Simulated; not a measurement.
# NaI: a trial structure relaxed

Where does NaI go from the start given, random cell without symmetry?

Method: DFT PBE, scalar-relativistic, plane waves, PAW.

**1. The starting structure**

It takes space group P1 (No. 1, triclinic). The conventional cell has a = 4.863 Å, b = 5.102 Å, c = 6.792 Å, α = 78.63°, β = 79.74°, γ = 61.64°. Na (site symmetry 1) has 3 I at 2.07 to 2.97 Å as nearest neighbours. Na (site symmetry 1) is surrounded by 2 I at 3.03 to 3.06 Å. I (site symmetry 1) has 4 Na at 2.95 to 3.29 Å as nearest neighbours. I (site symmetry 1) is surrounded by 2 Na at 2.07 to 2.97 Å.

Coordinates:

```cif
data_structure
_symmetry_space_group_name_H-M 'P 1'
_symmetry_Int_Tables_number 1
_cell_length_a 5.1093
_cell_length_b 6.7921
_cell_length_c 4.8629
_cell_angle_alpha 79.744
_cell_angle_beta 61.482
_cell_angle_gamma 91.571
_cell_volume 144.67
loop_
_atom_site_label
_atom_site_type_symbol
_atom_site_fract_x
_atom_site_fract_y
_atom_site_fract_z
_atom_site_occupancy
Na1 Na 0.47821 0.41574 0.83419 1
Na2 Na 0.80144 0.92057 0.78255 1
I1 I 0.96619 0.68430 0.25513 1
I2 I 0.42524 0.32052 0.28954 1
```

**2. Rough relaxation on the coarse mesh**

input.yaml reads:

```yaml
crystal:
  lattice:
    - [5.1092549546, 0.0, 0.0]
    - [-0.1862375957, 6.7895919305, 0.0]
    - [2.3217573808, 0.9298582135, 4.1704566186]
  atoms:
    - { symbol: Na, position: [0.4782102049, 0.4157435496, 0.8341904235] }
    - { symbol: Na, position: [0.8014416592, 0.9205727521, 0.7825519404] }
    - { symbol: I, position: [0.9661948178, 0.6843017923, 0.2551340535] }
    - { symbol: I, position: [0.4252406767, 0.3205220234, 0.2895383679] }
basis:
  ecutwfc: 420
kpoints:
  mp_grid: { grid: [4, 4, 4] }
hamiltonian:
  xc: pbe
scf:
  occupations: { method: gaussian, width: 0.1 }
  lower_state_search: "off"
output:
  forces: true
  stress: true
  eigenvalues: true
relax:
  adjacent_minimum: "off"
  f_tol: 0.04
  max_steps: 70
  cell: { stress_tol: 0.4 }
```

Launch:

```console
$ dft run input.yaml --threads 1 --pin off --max-ram 2560MiB --backend cpu --events-out ev --progress --plain --runs-dir out
```

The log of the run:

```text
Warning: RAYON_NUM_THREADS=1 ignored (pool sized by the plan → 1); use --threads N
Engine: dft, x86_64-unknown-linux-gnu
Pseudopotentials: kind: paw
Pseudopotential: Na, paw, valence charge 9, recommended cutoff 420 eV (normal), Na.paw
Pseudopotential: I, paw, valence charge 17, recommended cutoff 420 eV (normal), I.paw
Functional definition: PBE
  parameter kappa = 0.804
  parameter beta = 0.06672455060314922
  exchange = pbe_x(kappa = kappa, mu = beta*pi^2/3)
  correlation = pbe_c(beta = beta)
Crystal: 4 atoms, lattice volume = 144.672 Å³
Basis set: ecut = 420 eV, 2833 PW (Γ), exchange–correlation on 72×96×72 points (8 copies of the dense FFT grid, shifted against one another)
Bands: 32, of which v1, the nominal top of the filled ones, is band 26 counted from 1 (25 counted from 0)
Symmetry: 1 space group operations
Space group: P1 (ITA 1), of the structure as read, at distance tolerance 5.2e-5 Å
k-points: 36 of 64 (time reversal used)
Non-local potential: Na, projectors of the file, l = 0: 3, l = 1: 2, l = 2: 1
Non-local potential: I, projectors of the file, l = 0: 2, l = 1: 2, l = 2: 2, l = 3: 2
PAW form: soft (Blöchl's): semilocal exchange-correlation on the pseudo side does not see the compensation charge
PAW one-centre angular grid: Na, 110 points (default); XC on 64 Gauss nodes
PAW one-centre angular grid: I, 590 points (default); XC on 64 Gauss nodes
Initial density: superposition of atomic densities (neutral atoms: chi_scale 0, normalization atom), corrected by the library's trained network
Initial wavefunctions: pseudopotential atomic-orbital guess
Functional: x = pbe(κ = 0.804, μ = 0.2195149727645171), c = pbe(β = 0.06672455060314922)
SCF iter   1: F=—  HF=-17999.936292 eV  |F-HF|=—  |Δ(HF+E_count)|=         —  Δρ=2.98e-3  dr2=3.19e-2  ethr=1.77e-3  ⟨swp⟩=9.2  Hψ=6444  notcnv=0
preconditioner: auto → Resta (q_TF=auto, 2.301 Å⁻¹)  ε∞=2.6  [insulator: Δε(μ)=2.538 eV  Ē_g=9.713 eV  σ=0.100 eV  W_gap=1.00  n_scr=28 (ndim 8)  ℏωp=12.3 eV  f_vac=0.237  D(μ)=0.00/eV (n_scr^D=0)  ε∞_Penn≈2.6]
SCF iter   2: F=—  HF=-17999.928843 eV  |F-HF|=—  |Δ(HF+E_count)|=   7.45e-3  Δρ=1.37e-3  dr2=5.87e-3  ethr=6.14e-5  ⟨swp⟩=2.2  Hψ=1821  notcnv=0  defer=4
SCF iter   3: F=—  HF=-17999.928021 eV  |F-HF|=—  |Δ(HF+E_count)|=   8.22e-4  Δρ=3.73e-4  dr2=4.10e-4  ethr=1.13e-5  ⟨swp⟩=2.0  Hψ=1322  notcnv=0  defer=4
SCF iter   4: F=—  HF=-17999.928157 eV  |F-HF|=—  |Δ(HF+E_count)|=   1.36e-4  Δρ=1.27e-4  dr2=4.62e-5  ethr=7.88e-7  ⟨swp⟩=2.0  Hψ=1355  notcnv=0  defer=4
SCF iter   5: F=—  HF=-17999.928177 eV  |F-HF|=—  |Δ(HF+E_count)|=   2.02e-5  Δρ=4.09e-5  dr2=2.95e-6  ethr=8.89e-8  ⟨swp⟩=2.4  Hψ=1813  notcnv=0  defer=8
SCF iter   6: F=—  HF=-17999.928180 eV  |F-HF|=—  |Δ(HF+E_count)|=   3.09e-6  Δρ=1.31e-5  dr2=3.30e-7  ethr=5.67e-9  ⟨swp⟩=2.0  Hψ=1964  notcnv=0  defer=10
SCF iter   7: F=-17999.928181 eV  HF=-17999.928181 eV  |F-HF|=1.80e-8  |Δ(HF+E_count)|=   5.64e-7  Δρ=2.99e-6  dr2=1.53e-8  ethr=1.92e-10  ⟨swp⟩=12.3  Hψ=5865  notcnv=0
SCF 1 converged in 7 iterations: F = -17999.928181 eV  dr2 = 1.53e-8
relax step   1: F+E_penalty+E_count = -17999.92818092 eV  Δ(F+E_penalty+E_count) = +0.000e0 eV  max|allowed force component| = 9.073e0 eV/Å  Δτ_max = 0.0000 Å  P = +9.711 GPa  Ω = 144.672 Å³  (7 SCF iters, dr2 threshold 1.00e-7 eV, accepted)
Crystal: 4 atoms, lattice volume = 148.198 Å³
Basis set: ecut = 420 eV, 2903 PW (Γ), exchange–correlation on 72×96×72 points (8 copies of the dense FFT grid, shifted against one another)
Initial density: handed on by an earlier stage of this run
Initial wavefunctions: those handed on with the density
iter 1 solved again at ethr=2.97e-4 eV; its pass at ethr=3.10e-3 eV (dr2=1.54e-1 eV) is discarded
SCF iter   1: F=—  HF=-18002.239700 eV  |F-HF|=—  |Δ(HF+E_count)|=         —  Δρ=1.19e-2  dr2=1.57e-1  ethr=2.97e-4  ⟨swp⟩=1.1  Hψ=7039  notcnv=0
preconditioner: auto → Resta (q_TF=auto, 2.291 Å⁻¹)  ε∞=2.6  [insulator: Δε(μ)=2.744 eV  Ē_g=9.682 eV  σ=0.100 eV  W_gap=1.00  n_scr=28 (ndim 8)  ℏωp=12.2 eV  f_vac=0.240  D(μ)=0.00/eV (n_scr^D=0)  ε∞_Penn≈2.6]
SCF iter   2: F=—  HF=-18002.191982 eV  |F-HF|=—  |Δ(HF+E_count)|=   4.77e-2  Δρ=5.75e-3  dr2=2.98e-2  ethr=2.97e-4  ⟨swp⟩=2.0  Hψ=1760  notcnv=0
SCF iter   3: F=—  HF=-18002.181583 eV  |F-HF|=—  |Δ(HF+E_count)|=   1.04e-2  Δρ=8.06e-4  dr2=8.02e-4  ethr=5.73e-5  ⟨swp⟩=2.0  Hψ=1606  notcnv=0
SCF iter   4: F=—  HF=-18002.181576 eV  |F-HF|=—  |Δ(HF+E_count)|=   6.88e-6  Δρ=1.94e-4  dr2=6.75e-5  ethr=1.54e-6  ⟨swp⟩=2.7  Hψ=2023  notcnv=0
SCF iter   5: F=—  HF=-18002.181608 eV  |F-HF|=—  |Δ(HF+E_count)|=   3.25e-5  Δρ=4.29e-5  dr2=3.45e-6  ethr=1.30e-7  ⟨swp⟩=2.4  Hψ=1678  notcnv=0
SCF iter   6: F=-18002.181610 eV  HF=-18002.181610 eV  |F-HF|=2.19e-7  |Δ(HF+E_count)|=   1.47e-6  Δρ=1.37e-5  dr2=3.96e-7  ethr=7.69e-10  ⟨swp⟩=9.3  Hψ=5998  notcnv=0
SCF 2 converged in 6 iterations: F = -18002.181610 eV  dr2 = 3.96e-7
relax step   2: F+E_penalty+E_count = -18002.18161012 eV  Δ(F+E_penalty+E_count) = -2.253e0 eV  max|allowed force component| = 2.166e0 eV/Å  Δτ_max = 0.1947 Å  P = +4.349 GPa  Ω = 148.198 Å³  energy of the carried Pulay correction = -2.568e-4 eV  (6 SCF iters, dr2 threshold 4.00e-7 eV, accepted)
Crystal: 4 atoms, lattice volume = 153.016 Å³
Basis set: ecut = 420 eV, 2997 PW (Γ), exchange–correlation on 72×96×72 points (8 copies of the dense FFT grid, shifted against one another)
iter 1 solved again at ethr=1.56e-4 eV; its pass at ethr=3.10e-3 eV (dr2=8.11e-2 eV) is discarded
SCF iter   1: F=—  HF=-18002.883120 eV  |F-HF|=—  |Δ(HF+E_count)|=         —  Δρ=7.80e-3  dr2=9.09e-2  ethr=1.56e-4  ⟨swp⟩=1.4  Hψ=6998  notcnv=0
preconditioner: auto → Resta (q_TF=auto, 2.279 Å⁻¹)  ε∞=2.5  [insulator: Δε(μ)=3.035 eV  Ē_g=9.683 eV  σ=0.100 eV  W_gap=1.00  n_scr=28 (ndim 8)  ℏωp=12.0 eV  f_vac=0.233  D(μ)=0.00/eV (n_scr^D=0)  ε∞_Penn≈2.5]
SCF iter   2: F=—  HF=-18002.858411 eV  |F-HF|=—  |Δ(HF+E_count)|=   2.47e-2  Δρ=3.94e-3  dr2=1.16e-2  ethr=1.56e-4  ⟨swp⟩=2.0  Hψ=1555  notcnv=0
SCF iter   3: F=—  HF=-18002.855454 eV  |F-HF|=—  |Δ(HF+E_count)|=   2.96e-3  Δρ=7.79e-4  dr2=6.49e-4  ethr=2.23e-5  ⟨swp⟩=2.0  Hψ=1548  notcnv=0
SCF iter   4: F=—  HF=-18002.855461 eV  |F-HF|=—  |Δ(HF+E_count)|=   6.22e-6  Δρ=1.28e-4  dr2=4.14e-5  ethr=1.25e-6  ⟨swp⟩=2.0  Hψ=1649  notcnv=0
SCF iter   5: F=—  HF=-18002.855489 eV  |F-HF|=—  |Δ(HF+E_count)|=   2.90e-5  Δρ=3.49e-5  dr2=2.05e-6  ethr=7.97e-8  ⟨swp⟩=2.2  Hψ=1487  notcnv=0
SCF iter   6: F=-18002.855492 eV  HF=-18002.855492 eV  |F-HF|=2.77e-8  |Δ(HF+E_count)|=   2.36e-6  Δρ=1.14e-5  dr2=2.51e-7  ethr=7.69e-10  ⟨swp⟩=9.1  Hψ=6158  notcnv=0
SCF 3 converged in 6 iterations: F = -18002.855492 eV  dr2 = 2.51e-7
relax step   3: F+E_penalty+E_count = -18002.85549183 eV  Δ(F+E_penalty+E_count) = -6.739e-1 eV  max|allowed force component| = 1.171e0 eV/Å  Δτ_max = 0.1948 Å  P = +2.157 GPa  Ω = 153.016 Å³  energy of the carried Pulay correction = -5.979e-4 eV  (6 SCF iters, dr2 threshold 4.00e-7 eV, accepted)
[... from here on, the SCF cycles and remarks between the steps are left out ...]
relax step   4: F+E_penalty+E_count = -18003.24251355 eV  Δ(F+E_penalty+E_count) = -3.870e-1 eV  max|allowed force component| = 6.350e-1 eV/Å  Δτ_max = 0.1949 Å  P = +0.807 GPa  Ω = 156.186 Å³  energy of the carried Pulay correction = -8.163e-4 eV  (6 SCF iters, dr2 threshold 4.00e-7 eV, accepted)
relax step   5: F+E_penalty+E_count = -18003.44676729 eV  Δ(F+E_penalty+E_count) = -2.043e-1 eV  max|allowed force component| = 2.164e-1 eV/Å  Δτ_max = 0.1948 Å  P = +0.054 GPa  Ω = 158.016 Å³  energy of the carried Pulay correction = -9.403e-4 eV  (6 SCF iters, dr2 threshold 4.00e-7 eV, accepted)
relax step   6: F+E_penalty+E_count = -18003.57362029 eV  Δ(F+E_penalty+E_count) = -1.269e-1 eV  max|allowed force component| = 1.045e-1 eV/Å  Δτ_max = 0.2000 Å  P = -0.180 GPa  Ω = 154.546 Å³  energy of the carried Pulay correction = -7.039e-4 eV  (6 SCF iters, dr2 threshold 4.00e-7 eV, accepted)
relax step   7: F+E_penalty+E_count = -18003.64186119 eV  Δ(F+E_penalty+E_count) = -6.824e-2 eV  max|allowed force component| = 1.075e-1 eV/Å  Δτ_max = 0.1951 Å  P = -0.327 GPa  Ω = 149.816 Å³  energy of the carried Pulay correction = -3.726e-4 eV  (6 SCF iters, dr2 threshold 4.00e-7 eV, accepted)
relax step   8: F+E_penalty+E_count = -18003.69456646 eV  Δ(F+E_penalty+E_count) = -5.271e-2 eV  max|allowed force component| = 9.945e-2 eV/Å  Δτ_max = 0.1964 Å  P = -0.304 GPa  Ω = 144.319 Å³  energy of the carried Pulay correction = +2.603e-5 eV  (6 SCF iters, dr2 threshold 4.00e-7 eV, accepted)
relax step   9: F+E_penalty+E_count = -18003.73608126 eV  Δ(F+E_penalty+E_count) = -4.151e-2 eV  max|allowed force component| = 8.358e-2 eV/Å  Δτ_max = 0.1949 Å  P = -0.102 GPa  Ω = 139.052 Å³  energy of the carried Pulay correction = +4.225e-4 eV  (6 SCF iters, dr2 threshold 4.00e-7 eV, accepted)
relax step  10: F+E_penalty+E_count = -18003.75509456 eV  Δ(F+E_penalty+E_count) = -1.901e-2 eV  max|allowed force component| = 9.325e-3 eV/Å  Δτ_max = 0.0733 Å  P = +0.069 GPa  Ω = 137.783 Å³  energy of the carried Pulay correction = +5.202e-4 eV  (6 SCF iters, dr2 threshold 4.00e-7 eV, accepted)
relax step  11: F+E_penalty+E_count = -18003.76177946 eV  Δ(F+E_penalty+E_count) = -6.685e-3 eV  max|allowed force component| = 9.347e-3 eV/Å  Δτ_max = 0.0000 Å  P = +0.185 GPa  Ω = 137.783 Å³  stress off target by 4.45e-1 GPa  SCF on the basis re-selected at this cell (its energy is not comparable with the rows above)  (6 SCF iters)
relax step  12: F+E_penalty+E_count = -18003.76445624 eV  Δ(F+E_penalty+E_count) = -2.677e-3 eV  max|allowed force component| = 9.917e-4 eV/Å  Δτ_max = 0.0094 Å  P = +0.067 GPa  Ω = 138.764 Å³  energy of the carried Pulay correction = -6.262e-5 eV  (5 SCF iters, dr2 threshold 4.00e-7 eV, accepted)
iter 1 solved again at ethr=3.73e-6 eV; its pass at ethr=3.10e-3 eV (dr2=1.94e-3 eV) is discarded
SCF iter   1: F=—  HF=-18003.758220 eV  |F-HF|=—  |Δ(HF+E_count)|=         —  Δρ=3.39e-4  dr2=3.99e-6  ethr=3.73e-6  ⟨swp⟩=2.7  Hψ=7367  notcnv=0
eigensolver tolerance schedule: the retry pair's looser diagonalisation over-reported the residual by 485.31 of it (diagonalisation noise at 1.41 of the residual, at the tolerance the schedule requests for it); recorded, not acted on — ethr = c·dr2/N_el stays at c = 1.0e-1
preconditioner: auto → Resta (q_TF=auto, 2.317 Å⁻¹)  ε∞=2.6  [insulator: Δε(μ)=3.560 eV  Ē_g=10.006 eV  σ=0.100 eV  W_gap=1.00  n_scr=28 (ndim 8)  ℏωp=12.6 eV  f_vac=0.079  D(μ)=0.00/eV (n_scr^D=0)  ε∞_Penn≈2.6]
SCF iter   2: F=—  HF=-18003.762942 eV  |F-HF|=—  |Δ(HF+E_count)|=   4.72e-3  Δρ=1.71e-4  dr2=8.51e-7  ethr=7.67e-9  ⟨swp⟩=2.8  Hψ=1720  notcnv=0
SCF iter   3: F=—  HF=-18003.764492 eV  |F-HF|=—  |Δ(HF+E_count)|=   1.55e-3  Δρ=2.07e-5  dr2=3.92e-8  ethr=1.64e-9  ⟨swp⟩=2.0  Hψ=1656  notcnv=0
SCF iter   4: F=—  HF=-18003.764515 eV  |F-HF|=—  |Δ(HF+E_count)|=   2.25e-5  Δρ=1.43e-6  dr2=3.27e-9  ethr=7.53e-11  ⟨swp⟩=2.0  Hψ=1654  notcnv=0
SCF iter   5: F=-18003.764515 eV  HF=-18003.764515 eV  |F-HF|=1.38e-9  |Δ(HF+E_count)|=   3.40e-8  Δρ=4.93e-7  dr2=4.74e-10  ethr=4.92e-12  ⟨swp⟩=7.1  Hψ=4590  notcnv=0
SCF 13 converged in 5 iterations: F = -18003.764515 eV  dr2 = 4.74e-10
relax step  13: F+E_penalty+E_count = -18003.76451460 eV  Δ(F+E_penalty+E_count) = -5.836e-5 eV  max|allowed force component| = 9.673e-4 eV/Å  Δτ_max = 0.0000 Å  P = +0.067 GPa  Ω = 138.764 Å³  stress off target by 1.32e-1 GPa  SCF on the basis re-selected at this cell (its energy is not comparable with the rows above)  (5 SCF iters)
basis re-selected at this cell: Δ(F+E_penalty+E_count) = -5.836e-5 eV, ΔP = -0.000 GPa vs the last step (what re-selecting the basis moved, of the pressure what is left beyond the Pulay correction that the steps carried, after the strain that the cell walked since its last selection, with what the two solves' SCF thresholds leave and, on support functions, any second-order correction that the steps lacked; it is no measure of the basis error at this ecutwfc). This SCF's stress stands 1.32e-1 GPa from its target on what of the cell is left free (relax.cell.stress_tol is 4.00e-1 GPa) and its largest allowed force component is 9.67e-4 eV/Å (relax.f_tol is 4.00e-2 eV/Å): within both
SCF converged after 5 iterations
Free energy (F): -18003.764515 eV
Harris-Foulkes:  -18003.764515 eV  (|F-HF|=1.38e-9)
Internal energy: -18003.764515 eV  (E = F + TS)
E sigma→0 (E₀):  -18003.764515 eV
Fermi energy:    4.631409 eV
--- Per-component energies (eV) ---
  E_band       = -1238.930267
  E_kinetic    = 619.254245
  E_local      = -6759.353436  (includes V_loc(G=0)·N_el)
  E_nonlocal   = 49.863325
  E_hartree    = 3062.644986
  E_xc         = -334.414560
  E_vxc        = -357.819588  (∫ρ·V_xc dr)
  E_paw        = -10160.696411  (= ΣΔE_a)
  E_vpaw       = -916.165009  (= ΣTr[D̂ρ^β])
  E_aug_tail   = -0.000085  (compensation charges beyond the density's cutoff)
  E_ewald      = -4481.062578
  E_smearing   = -0.000000  (= −TS)
  E_closure    = 0.000000  (closes the sum)
  Σ components = -18003.764515   (vs F -18003.764515, Δ=0.00e0)
--- Forces (eV/Å), atoms counted from 1 ---
  atom   1  Na    -0.00096737    -0.00021965    -0.00016529
  atom   2  Na     0.00079201    -0.00011120     0.00017370
  atom   3  I      0.00012349     0.00028439     0.00056592
  atom   4  I      0.00005176     0.00004661    -0.00057385
  max |Σ_I F_I| component: 4.81e-7 eV/Å
--- Stress (GPa, compression-positive) ---
        0.085677       0.016239       0.003586
        0.016239       0.091915      -0.061994
        0.003586      -0.061994       0.023156
  P = ⅓ Tr σ = 0.0669 GPa (0.669 kbar)
--- Band table (eV; the first three rows and the last of 36) ---
  k-point 0: bands = ["-47.7291", "-47.7290", "-40.1974", "-40.1974", "-40.1969", "-40.1969", "-40.1944", "-40.1943", "-40.1938", "-40.1936", "-40.1933", "-40.1932", "-19.6475", "-19.6427", "-19.6420", "-19.6418", "-19.6417", "-19.6415", "-8.1313", "-7.8330", "0.7372", "2.5325", "2.5453", "2.8094", "2.8184", "2.8534", "6.4095", "7.8966", "10.2049", "10.2531", "10.7282", "10.7730"]
  k-point 1: bands = ["-47.7291", "-47.7290", "-40.1974", "-40.1974", "-40.1969", "-40.1969", "-40.1944", "-40.1943", "-40.1937", "-40.1936", "-40.1933", "-40.1932", "-19.6464", "-19.6439", "-19.6430", "-19.6428", "-19.6425", "-19.6417", "-7.9931", "-7.8024", "1.0884", "1.5769", "1.9428", "2.3134", "2.6863", "2.7098", "7.7008", "8.2732", "9.5005", "10.2760", "10.6123", "10.8013"]
  k-point 2: bands = ["-47.7291", "-47.7290", "-40.1974", "-40.1973", "-40.1969", "-40.1969", "-40.1944", "-40.1943", "-40.1937", "-40.1936", "-40.1932", "-40.1932", "-19.6462", "-19.6459", "-19.6434", "-19.6431", "-19.6430", "-19.6418", "-7.8443", "-7.7702", "0.7252", "0.9998", "2.1086", "2.1317", "2.5657", "2.5795", "7.3103", "7.9317", "8.4407", "10.2816", "10.3109", "11.3766"]
  k-point 35: bands = ["-47.7291", "-47.7290", "-40.1974", "-40.1974", "-40.1969", "-40.1968", "-40.1943", "-40.1942", "-40.1938", "-40.1937", "-40.1932", "-40.1931", "-19.6466", "-19.6456", "-19.6438", "-19.6430", "-19.6428", "-19.6418", "-7.8407", "-7.7668", "0.7292", "1.0002", "2.0851", "2.1388", "2.5490", "2.5744", "7.3054", "7.9197", "8.4326", "10.2339", "10.3158", "11.3875"]
--- Relaxed structure (11 steps of the walk, 11 accepted, 2 SCFs on fresh bases) ---
  F+E_penalty+E_count = -18003.76451460 eV   max|allowed force component| = 9.673e-4 eV/Å   (the final SCF, on the basis selected at the relaxed cell)
  cell:  # Å, volume = 138.7643 Å³
    - [4.613155006687299, 0.04833179500729262, 0.11209618599762453]
    - [-0.10392703757926612, 7.951852523385543, 0.24676797040204493]
    - [2.1966139452134064, 1.2653233534571318, 3.8745829937941623]
  atoms:
    - { symbol: Na, position: [0.2929694041234497, 0.4602988048015829, 0.790397355411853] }
    - { symbol: Na, position: [0.792599478862781, 0.9602990461070384, 0.790308526070477] }
    - { symbol: I, position: [1.0428211476051539, 0.7102733839483237, 0.29020882261314973] }
    - { symbol: I, position: [0.5426973280086156, 0.21026888254305473, 0.2905000812045197] }
```

It took 3.1 min on 1 thread of Intel Xeon Platinum 8175M at 2.50GHz (Skylake/Cascade Lake), shared host; peak memory 0.55 GiB.

Step by step:

| step | energy from step 1 (eV/cell) | largest force component (eV/Å) | pressure (GPa) | volume (Å³) |
| --- | --- | --- | --- | --- |
| 1 | 0.0000 | 9.0732 | 9.71 | 144.67 |
| 2 | -2.2534 | 2.1661 | 4.35 | 148.20 |
| 3 | -2.9273 | 1.1707 | 2.16 | 153.02 |
| 4 | -3.3143 | 0.6350 | 0.81 | 156.19 |
| 5 | -3.5186 | 0.2164 | 0.05 | 158.02 |
| 6 | -3.6454 | 0.1045 | -0.18 | 154.55 |
| 7 | -3.7137 | 0.1075 | -0.33 | 149.82 |
| 8 | -3.7664 | 0.0994 | -0.30 | 144.32 |
| 9 | -3.8079 | 0.0836 | -0.10 | 139.05 |
| 10 | -3.8269 | 0.0093 | 0.07 | 137.78 |
| 11 | -3.8336 | 0.0093 | 0.19 | 137.78 |
| 12 | -3.8363 | 0.0010 | 0.07 | 138.76 |
| 13 | -3.8363 | 0.0010 | 0.07 | 138.76 |

Step 1 is the start. Steps 11, 13 each repeat the geometry before them on a plane-wave basis chosen anew, so the energy can jump there without any move.

|  | before | after | change |
| --- | --- | --- | --- |
| a (Å) | 5.109 | 4.615 | -9.7 % |
| b (Å) | 6.792 | 7.956 | +17.1 % |
| c (Å) | 4.863 | 4.630 | -4.8 % |
| α (°) | 79.74 | 72.97 | -8.5 % |
| β (°) | 61.48 | 60.17 | -2.1 % |
| γ (°) | 91.57 | 90.11 | -1.6 % |
| volume (Å³/atom) | 36.17 | 34.69 | -4.1 % |
| shortest distance (Å) | 2.074 | 3.255 | +56.9 % |
| space group (0.01 Å) | P1 | C2/m | changed |

[end of part 1 of 2]
